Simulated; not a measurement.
# WI2: the cost of one run

Computed with an electronic-structure code (DFT PBE, scalar-relativistic, plane waves, PAW, unless a step's input says otherwise).

## Step 1: Starting point

The structure is cubic, space group Fm-3m (No. 225). The conventional cell has a = 8.090 Å, b = 8.090 Å, c = 8.090 Å, α = 90.00°, β = 90.00°, γ = 90.00°. W (site symmetry m-3m) has 8 I at 3.50 Å as nearest neighbours. Around I (site symmetry -43m) lie 4 W at 3.50 Å.

As a file:

```
CELL_PARAMETERS angstrom
0.00000 4.04484 4.04484
4.04484 0.00000 4.04484
4.04484 4.04484 0.00000
ATOMIC_POSITIONS crystal
W 0.00000 0.00000 0.00000
I 0.25000 0.25000 0.25000
I 0.75000 0.75000 0.75000
```

A structure generator made this guess: random cell by space group and Wyckoff sites (Fm-3m, No. 225). Lengths come from tabulated atomic sizes and are only a guess.

## Step 2: Probe: one point on a coarse mesh

The input, input.yaml:

```yaml
crystal:
  lattice:
    - [0.0, 4.04483967, 4.04483967]
    - [4.04483967, 0.0, 4.04483967]
    - [4.04483967, 4.04483967, 0.0]
  atoms:
    - { symbol: W, position: [0.0, 0.0, 0.0] }
    - { symbol: I, position: [0.25, 0.25, 0.25] }
    - { symbol: I, position: [0.75, 0.75, 0.75] }
basis:
  ecutwfc: 420
kpoints:
  mp_grid: { grid: [4, 4, 4] }
hamiltonian:
  xc: pbe
scf:
  occupations: { method: gaussian, width: 0.1 }
  lower_state_search: "off"
output:
  forces: true
  stress: true
  eigenvalues: true
```

On the command line:

```
$ dft run input.yaml --threads 1 --pin off --max-ram 2048MiB --backend cpu --events-out ev --progress --plain --runs-dir out
```

Q: Estimate wall time and peak memory on 1 thread of Arm Neoverse V2, shared host.

About 1.6 s, with a peak of 0.36 GiB.
